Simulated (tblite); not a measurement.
# Cd4H4Cl4 ((HCd-mu3-Cl)4 cubane), step by step

Aim: a geometry optimisation (GFN2-xTB), then the harmonic vibrations, then the charge distribution (GFN2-xTB), then energy and one-electron properties (GFN2-xTB) of Cd4H4Cl4 ((HCd-mu3-Cl)4 cubane). 

The results are computed with tblite 0.8.0.

6 further runs of the same task are left out: 6 set aside as unsound or not needed.

## (1) The structure to begin with

Cd4H4Cl4 has 12 atoms, charge 0, and is taken as a singlet. The shape comes from GFN2-xTB, which is rough for such elements, and wasn't checked as a minimum. The run starts from this shape.

Bond lengths: Cd1–Cl3 2.607 Å, Cl3–Cd4 2.609 Å, Cd1–Cl6 2.609 Å, Cd4–Cl6 2.607 Å, Cl6–Cd7 2.609 Å, Cd1–Cl9 2.610 Å, Cd7–Cl9 2.608 Å, Cl3–Cd10 2.610 Å, Cl9–Cd10 2.609 Å, Cd4–Cl12 2.611 Å, Cd7–Cl12 2.608 Å, Cd10–Cl12 2.609 Å, Cd1–H2 1.616 Å, Cd4–H5 1.616 Å, Cd7–H8 1.617 Å, Cd10–H11 1.616 Å. Some angles: Cd1–Cl3–Cd4 94.8°, Cd1–Cl3–Cd10 94.8°, Cd4–Cl3–Cd10 95.2°, Cl3–Cd1–Cl6 85.0°, Cl3–Cd1–Cl9 84.9°, Cl6–Cd1–Cl9 84.7°, Cl3–Cd4–Cl6 85.0°, Cl3–Cd4–Cl12 84.6°, Cl6–Cd4–Cl12 84.9°, Cd1–Cl6–Cd4 94.8°.

## (2) A geometry optimisation at GFN2-xTB (run 1)

File xtb_job.py:

```python
"""GFN2-xTB geometry optimisation with ASE"""
import json
import numpy as np
from ase import Atoms
from tblite.ase import TBLite
from ase.units import Debye
from ase.optimize import LBFGS

mol = Atoms(
    symbols=["Cd", "H", "Cl", "Cd", "H", "Cl", "Cd", "H", "Cl", "Cd", "H", "Cl"],
    positions=[
        [0.062990, 1.546960, -1.770140],
        [0.105930, 2.608960, -2.986980],
        [1.775990, 1.208610, 0.166010],
        [-0.029650, 1.160000, 2.048190],
        [-0.048570, 1.959510, 3.452460],
        [-1.745800, 1.261460, 0.087910],
        [-1.937050, -1.327550, -0.172640],
        [-3.273770, -2.230680, -0.283270],
        [0.019050, -1.060670, -1.877430],
        [1.905160, -1.383660, -0.104330],
        [3.214980, -2.327120, -0.183990],
        [-0.049270, -1.415820, 1.624210],
    ],
)
start = mol.get_positions()

mol.calc = TBLite(method="GFN2-xTB", accuracy=0.1, verbosity=0)
opt = LBFGS(mol, trajectory="opt.traj", logfile="-")
done = opt.run(fmax=0.005, steps=500)
print("converged:", done, "after", opt.nsteps, "steps")
print(f"E: {mol.get_potential_energy():.6f} eV")
print(f"Dipole: {np.linalg.norm(mol.get_dipole_moment()) / Debye:.4f} D")
print("Charges:", np.round(mol.get_charges(), 4))
print("Final positions (angstrom):")
for a in mol:
    print(f"{a.symbol:<2} {a.x:12.6f} {a.y:12.6f} {a.z:12.6f}")
print(f"largest displacement {np.linalg.norm(mol.positions - start, axis=1).max():.4f} angstrom")
json.dump(dict(energy=mol.get_potential_energy(), forces=mol.get_forces().tolist(), dipole=mol.get_dipole_moment().tolist(), charges=mol.get_charges().tolist(),
               symbols=mol.get_chemical_symbols(), start=start.tolist(), final=mol.positions.tolist(), success=bool(done)), open("results.json", "w"))
```

Started as:

```bash
python xtb_job.py
```

The log of the run:

```text
Step     Time          Energy          fmax
LBFGS:    0 hh:mm:ss     -626.218323        0.010391
LBFGS:    1 hh:mm:ss     -626.218327        0.008511
LBFGS:    2 hh:mm:ss     -626.218342        0.007193
LBFGS:    3 hh:mm:ss     -626.218346        0.007616
LBFGS:    4 hh:mm:ss     -626.218369        0.010199
LBFGS:    5 hh:mm:ss     -626.218380        0.007245
LBFGS:    6 hh:mm:ss     -626.218384        0.004201
converged: True after 6 steps
E: -626.218384 eV
Dipole: 0.0166 D
Charges: [ 0.3485 -0.077  -0.2717  0.3485 -0.077  -0.2715  0.3485 -0.0769 -0.2714
  0.3485 -0.0769 -0.2716]
Final positions (angstrom):
Cd     0.060369     1.545439    -1.772940
H      0.106210     2.610162    -2.988379
Cl     1.776854     1.210152     0.164308
Cd    -0.026934     1.157897     2.049814
H     -0.048861     1.958766     3.453828
Cl    -1.745132     1.263000     0.088855
Cd    -1.939866    -1.325086    -0.173379
H     -3.272577    -2.233155    -0.284796
Cl     0.018972    -1.060895    -1.876866
Cd     1.906177    -1.381624    -0.103274
H      3.213987    -2.328451    -0.182207
Cl    -0.049209    -1.416205     1.625037
largest displacement 0.0041 angstrom
```

It took 0.5 s on 1 thread of Intel Xeon 6975P-C (Granite Rapids), shared host.

The path in brief:

```tsv
step	energy from the first frame kept (eV)	largest force (eV/Å)
0	0.0000	0.0104
1	0.0000	0.0085
2	0.0000	0.0072
3	0.0000	0.0076
4	0.0000	0.0102
5	-0.0001	0.0072
6	-0.0001	0.0042
```

After the run. Bond lengths: Cd1–Cl3 2.610 Å, Cl3–Cd4 2.610 Å, Cd1–Cl6 2.609 Å, Cd4–Cl6 2.609 Å, Cl6–Cd7 2.609 Å, Cd1–Cl9 2.609 Å, Cd7–Cl9 2.609 Å, Cl3–Cd10 2.609 Å, Cl9–Cd10 2.610 Å, Cd4–Cl12 2.609 Å, Cd7–Cl12 2.611 Å, Cd10–Cl12 2.610 Å, Cd1–H2 1.616 Å, Cd4–H5 1.617 Å, Cd7–H8 1.617 Å, Cd10–H11 1.617 Å. Some angles: Cd1–Cl3–Cd4 94.8°, Cd1–Cl3–Cd10 94.8°, Cd4–Cl3–Cd10 95.1°, Cl3–Cd1–Cl6 84.9°, Cl3–Cd1–Cl9 84.9°, Cl6–Cd1–Cl9 84.8°, Cl3–Cd4–Cl6 84.9°, Cl3–Cd4–Cl12 84.7°, Cl6–Cd4–Cl12 84.9°, Cd1–Cl6–Cd4 94.9°.

## (3) Vibrational wavenumbers at GFN2-xTB (run 2)

File molecule.xyz:

```xyz
12

Cd     0.060369     1.545439    -1.772940
H      0.106210     2.610162    -2.988379
Cl     1.776854     1.210152     0.164308
Cd    -0.026934     1.157897     2.049814
H     -0.048861     1.958766     3.453828
Cl    -1.745132     1.263000     0.088855
Cd    -1.939866    -1.325086    -0.173379
H     -3.272577    -2.233155    -0.284796
Cl     0.018972    -1.060895    -1.876866
Cd     1.906177    -1.381624    -0.103274
H      3.213987    -2.328451    -0.182207
Cl    -0.049209    -1.416205     1.625037
```

File calc.py:

```python
import json
import numpy as np
from ase.io import read
from tblite.ase import TBLite
from ase.units import kJ, mol as mol_
from ase.units import Debye
from ase.vibrations import Vibrations
from ase.thermochemistry import IdealGasThermo

mol = read("molecule.xyz")
start = mol.get_positions()

mol.calc = TBLite(method="GFN2-xTB", charge=0, accuracy=0.01, verbosity=0)
print(f"Energy: {mol.get_potential_energy() / (kJ / mol_):.6f} kJ/mol")
print(f"Dipole: {np.linalg.norm(mol.get_dipole_moment()) / Debye:.4f} D")
for a, q in zip(mol, mol.get_charges()):
    print(f"{a.symbol}{a.index + 1} {q:+.4f}")
vib = Vibrations(mol, delta=0.01, nfree=2)
vib.run()
vib.summary()
nvib = 3 * len(mol) - 6
keep = np.sort(np.argsort(np.abs(vib.get_energies()))[-nvib:])  # drop translations and rotations, keep imaginary modes
hnu = vib.get_energies()[keep]
thermo = IdealGasThermo(vib_energies=hnu, potentialenergy=mol.get_potential_energy(), atoms=mol, geometry="nonlinear",
                        symmetrynumber=12, spin=0.0, ignore_imag_modes=True)
G = thermo.get_gibbs_energy(temperature=700.0, pressure=101325.0)
H, S = thermo.get_enthalpy(700.0, verbose=False), thermo.get_entropy(700.0, 101325.0, verbose=False)
json.dump(dict(energy=mol.get_potential_energy(), forces=mol.get_forces().tolist(), dipole=mol.get_dipole_moment().tolist(), charges=mol.get_charges().tolist(),
               symbols=mol.get_chemical_symbols(), start=start.tolist(), final=mol.positions.tolist(), hnu=[[e.real, e.imag] for e in hnu], G=G, H=H, S=S, zpe=thermo.get_ZPE_correction()), open("results.json", "w"))
```

Started as:

```bash
python calc.py
```

The log of the run:

```text
Energy: -60420.889284 kJ/mol
Dipole: 0.0166 D
Cd1 +0.3485
H2 -0.0770
Cl3 -0.2717
Cd4 +0.3485
H5 -0.0770
Cl6 -0.2715
Cd7 +0.3485
H8 -0.0769
Cl9 -0.2714
Cd10 +0.3485
H11 -0.0769
Cl12 -0.2716
---------------------
  #    meV     cm^-1
---------------------
  0    0.0i      0.0i
  1    0.0i      0.0i
  2    0.0i      0.0i
  3    0.1       0.8
  4    0.2       1.6
  5    0.2       2.0
  6    5.3      42.8
  7    5.4      43.3
  8    6.9      55.7
  9    6.9      55.9
 10    7.0      56.3
 11   11.0      89.0
 12   16.7     134.8
 13   16.7     134.9
 14   16.7     135.1
 15   17.8     143.7
 16   17.8     143.8
 17   19.2     154.6
 18   19.2     154.8
 19   19.2     154.9
 20   22.8     184.0
 21   24.1     194.1
 22   24.1     194.1
 23   24.1     194.2
 24   36.0     290.1
 25   36.0     290.6
 26   36.1     290.8
 27   38.1     307.4
 28   38.2     307.8
 29   39.9     321.6
 30   39.9     321.7
 31   39.9     322.1
 32  188.6    1521.0
 33  188.6    1521.1
 34  188.6    1521.1
 35  189.6    1529.3
---------------------
Zero-point energy: 0.670 eV
Enthalpy components at T = 700.00 K:
===============================
Enthalpy components at T = 700.00 K:
===============================
E_pot               -626.218 eV
E_ZPE                  0.670 eV
Cv_trans (0->T)        0.090 eV
Cv_rot (0->T)          0.090 eV
Cv_vib (0->T)          1.333 eV
-------------------------------
U                   -624.034 eV
===============================
(C_v -> C_p)           0.060 eV
-------------------------------
H                   -623.974 eV
===============================

Entropy components at T = 700.00 K and P = 101325.0 Pa:
=================================================
{"":15s}{"S":13s}     {"T*S:13s}
S_trans (1 bar)    0.0021380 eV/K        1.497 eV
S_rot              0.0013906 eV/K        0.973 eV
S_elec             0.0000000 eV/K        0.000 eV
S_vib              0.0049231 eV/K        3.446 eV
S (1 bar -> P)    -0.0000011 eV/K       -0.001 eV
-------------------------------------------------
S                  0.0084505 eV/K        5.915 eV
=================================================

Free energy components at T = 700.00 K and P = 101325.0 Pa:
=======================
    H       -623.974 eV
 -T*S         -5.915 eV
-----------------------
    G       -629.889 eV
=======================
```

It took 1.6 s on 1 thread of Intel Xeon 6975P-C (Granite Rapids), shared host.

## (4) Energy and one-electron properties at GFN2-xTB (run 3)

File input.xyz:

```xyz
12
start geometry
Cd     0.060369     1.545439    -1.772940
H      0.106210     2.610162    -2.988379
Cl     1.776854     1.210152     0.164308
Cd    -0.026934     1.157897     2.049814
H     -0.048861     1.958766     3.453828
Cl    -1.745132     1.263000     0.088855
Cd    -1.939866    -1.325086    -0.173379
H     -3.272577    -2.233155    -0.284796
Cl     0.018972    -1.060895    -1.876866
Cd     1.906177    -1.381624    -0.103274
H      3.213987    -2.328451    -0.182207
Cl    -0.049209    -1.416205     1.625037
```

File calc.py:

```python
import json
import numpy as np
from tblite.interface import Calculator
from tblite.interface import symbols_to_numbers

symbols = list(map(str, np.loadtxt("input.xyz", skiprows=2, usecols=0, dtype=str, ndmin=1)))
numbers = np.array(symbols_to_numbers(symbols))
positions = np.loadtxt("input.xyz", skiprows=2, usecols=(1, 2, 3), ndmin=2) / 0.5291772

def run(charge, uhf):
    xtb = Calculator("GFN2-xTB", numbers, positions, charge=charge, uhf=uhf)
    xtb.set("verbosity", 0)
    xtb.add("spin-polarization", 1.0)
    return xtb.singlepoint()

states = [[0, 0], [0, 2], [0, 4]]  # charge, unpaired electrons
runs = [run(q, n) for q, n in states]
e = np.array([x.get('energy') for x in runs])
for (q, n), x in zip(states, e):
    print(f"charge {q:+d}, {n} unpaired: E = {x:.8f} Eh, relative {(x - e[0]) * 2625.4996:.4f} kJ/mol")
out = {k: np.asarray(runs[0].get(k)).tolist() for k in ("energy", "gradient", "charges", "dipole", "orbital-energies", "orbital-occupations")}
out.update(symbols=symbols, positions=(positions * 0.529177210903).tolist(), state_energies=e.tolist(), state_charges=[x.get("charges").tolist() for x in runs])
json.dump(out, open("results.json", "w"))
```

Started as:

```bash
python calc.py
```

The log of the run:

```text
charge +0, 0 unpaired: E = -23.01310135 Eh, relative 0.0000 kJ/mol
charge +0, 2 unpaired: E = -22.75619044 Eh, relative 674.5195 kJ/mol
charge +0, 4 unpaired: E = -22.46914919 Eh, relative 1428.1462 kJ/mol
```

Wall time 0.18 s (1 thread of Intel Xeon 6975P-C (Granite Rapids), shared host).

Atomic charges (e):

```tsv
atom	Mulliken
Cd1	+0.349
H2	-0.077
Cl3	-0.272
Cd4	+0.349
H5	-0.077
Cl6	-0.272
Cd7	+0.349
H8	-0.077
Cl9	-0.271
Cd10	+0.349
H11	-0.077
Cl12	-0.272
```

## (5) Energy and one-electron properties at GFN2-xTB (run 4)

File geom.xyz:

```xyz
12
start geometry
Cd     0.060369     1.545439    -1.772940
H      0.106210     2.610162    -2.988379
Cl     1.776854     1.210152     0.164308
Cd    -0.026934     1.157897     2.049814
H     -0.048861     1.958766     3.453828
Cl    -1.745132     1.263000     0.088855
Cd    -1.939866    -1.325086    -0.173379
H     -3.272577    -2.233155    -0.284796
Cl     0.018972    -1.060895    -1.876866
Cd     1.906177    -1.381624    -0.103274
H      3.213987    -2.328451    -0.182207
Cl    -0.049209    -1.416205     1.625037
```

File job.py:

```python
import json
import numpy as np
from tblite.interface import Calculator
from tblite.interface import symbols_to_numbers

symbols = list(map(str, np.loadtxt("geom.xyz", skiprows=2, usecols=0, dtype=str, ndmin=1)))
numbers = np.array(symbols_to_numbers(symbols))
positions = np.loadtxt("geom.xyz", skiprows=2, usecols=(1, 2, 3), ndmin=2) / 0.5291772

calc = Calculator("GFN2-xTB", numbers, positions, charge=0, uhf=0)
calc.add("bond-orders")
calc.add("molecular-multipoles")
res = calc.singlepoint()

thr = 0.3
print(f"Energy: {res.get('energy') * 2625.4996:.8f} kJ/mol")
eps = np.atleast_2d(res.get("orbital-energies")) * 27.211386
occ = np.atleast_2d(res.get("orbital-occupations"))
filled = occ.sum(axis=0) if eps.shape[0] == 1 else occ[0]
homo = np.nonzero(filled > 0.5)[0].max()
print("  MO   occupation   energy/eV")
for i in range(max(0, homo - 4), min(eps.shape[1], homo + 5)):
    print(f"{i + 1:4d} {filled[i]:10.4f} {eps[0, i]:12.4f}")
mu = res.get("dipole") * 2.541746
print(f"|mu|: {np.linalg.norm(mu):.4f} D, components " + " ".join(f"{c:.4f}" for c in mu))
q = res.get("charges")
print("atom     charge    atomic energy/Eh")
for i, (s, e) in enumerate(zip(symbols, res.get("energies"))):
    print(f"{s:<2}{i + 1:<3} {q[i]:9.4f} {e:14.6f}")
bo = res.get("bond-orders")
bo = bo[..., 0] if bo.ndim == 3 else bo
print("Wiberg-Mayer bond orders above {}:".format(thr))
for i in range(len(symbols)):
    for k in range(i):
        if bo[i, k] > thr:
            print(f"  {symbols[k]}{k + 1}-{symbols[i]}{i + 1}  {bo[i, k]:.3f}")
print("traceless quadrupole (xx xy yy xz yz zz, e bohr^2):", np.round(res.get("quadrupole"), 4))
out = {k: np.asarray(res.get(k)).tolist() for k in ("energy", "gradient", "charges", "dipole", "orbital-energies", "orbital-occupations", "bond-orders", "energies", "quadrupole")}
out.update(symbols=symbols, positions=(positions * 0.529177210903).tolist())
json.dump(out, open("results.json", "w"))
```

Started as:

```bash
python job.py
```

The log of the run:

```text
------------------------------------------------------------
  cycle        total energy    energy error   density error
------------------------------------------------------------
      1     -22.12065143888  -2.2140010E+01   4.8497734E-01
      2     -22.95242752660  -8.3177609E-01   2.1820065E-01
      3     -22.98785627843  -3.5428752E-02   1.3099407E-01
      4     -22.99609411093  -8.2378325E-03   6.9445860E-02
      5     -23.00626739295  -1.0173282E-02   5.7177770E-02
      6     -23.01053652507  -4.2691321E-03   3.2928668E-02
      7     -23.01271016939  -2.1736443E-03   1.3768494E-02
      8     -23.01305308512  -3.4291573E-04   2.9622850E-03
      9     -23.01309538737  -4.2302246E-05   1.8514621E-03
     10     -23.01310082942  -5.4420534E-06   6.0466214E-04
     11     -23.01310133183  -5.0241313E-07   1.0833180E-04
     12     -23.01310134444  -1.2605849E-08   6.6543708E-05
     13     -23.01310135036  -5.9211160E-09   2.2810161E-05
     14     -23.01310135107  -7.1124262E-10   5.2868109E-06
------------------------------------------------------------

 total:                                   0.010 sec
Energy: -60420.88839200 kJ/mol
  MO   occupation   energy/eV
  16     2.0000     -12.0940
  17     2.0000     -12.0923
  18     2.0000     -11.8957
  19     2.0000     -11.8945
  20     2.0000     -11.8941
  21     0.0000      -4.8288
  22     0.0000      -3.8418
  23     0.0000      -3.8396
  24     0.0000      -3.8338
|mu|: 0.0166 D, components -0.0048 -0.0159 -0.0009
atom     charge    atomic energy/Eh
Cd1      0.3485      -0.663940
H 2     -0.0770      -0.475941
Cl3     -0.2717      -4.613502
Cd4      0.3485      -0.663926
H 5     -0.0769      -0.475913
Cl6     -0.2715      -4.613415
Cd7      0.3485      -0.663901
H 8     -0.0769      -0.475892
Cl9     -0.2714      -4.613384
Cd10     0.3485      -0.663918
H 11    -0.0769      -0.475912
Cl12    -0.2716      -4.613458
Wiberg-Mayer bond orders above 0.3:
  Cd1-H2  0.796
  Cd1-Cl3  0.354
  Cl3-Cd4  0.355
  Cd4-H5  0.797
  Cd1-Cl6  0.355
  Cd4-Cl6  0.354
  Cl6-Cd7  0.355
  Cd7-H8  0.797
  Cd1-Cl9  0.355
  Cd7-Cl9  0.355
  Cl3-Cd10  0.355
  Cl9-Cd10  0.354
  Cd10-H11  0.797
  Cd4-Cl12  0.355
  Cd7-Cl12  0.354
  Cd10-Cl12  0.355
traceless quadrupole (xx xy yy xz yz zz, e bohr^2): [-0.0237 -0.0089 -0.0329  0.1375 -0.02    0.0566]
```

It took 0.12 s on 1 thread of Intel Xeon 6975P-C (Granite Rapids), shared host.

Atomic charges (e):

```tsv
atom	Mulliken
Cd1	+0.349
H2	-0.077
Cl3	-0.272
Cd4	+0.348
H5	-0.077
Cl6	-0.272
Cd7	+0.348
H8	-0.077
Cl9	-0.271
Cd10	+0.349
H11	-0.077
Cl12	-0.272
```

## (6) What came out

| quantity | value |
| --- | --- |
| run 1, GFN2-xTB: total energy at the end | -23.01310 Eh |
| run 1, GFN2-xTB: dipole moment | 0.02 D |
| run 2, GFN2-xTB: largest force on an atom | 0.004 eV/Å |
| run 2, GFN2-xTB: lowest harmonic wavenumber | 43 cm⁻¹ |
| run 2, GFN2-xTB: highest harmonic wavenumber | 1529 cm⁻¹ |
| run 2, GFN2-xTB: zero-point energy | 64.7 kJ/mol |
| run 2, GFN2-xTB: ideal-gas entropy at 700 K and 101325 Pa (symmetry number 12 as used) | 194.9 cal/(mol K) |
| run 3, GFN2-xTB: HOMO energy | -11.89 eV |
| run 3, GFN2-xTB: LUMO energy | -4.83 eV |
| run 3, GFN2-xTB: HOMO–LUMO gap | 7.07 eV |

In words: The optimisation (run 1, GFN2-xTB) took 6 steps and changed the energy by -0.000 eV. Mulliken charges (run 1, GFN2-xTB) run from -0.27 on Cl3 to +0.35 on Cd10. All 30 modes (run 2, GFN2-xTB) are real, so the shape is a minimum at this level. Mulliken charges (run 2, GFN2-xTB) run from -0.27 on Cl3 to +0.35 on Cd10. Mulliken charges (run 3, GFN2-xTB) run from -0.27 on Cl3 to +0.35 on Cd10. Mulliken charges (run 4, GFN2-xTB) run from -0.27 on Cl3 to +0.35 on Cd10.
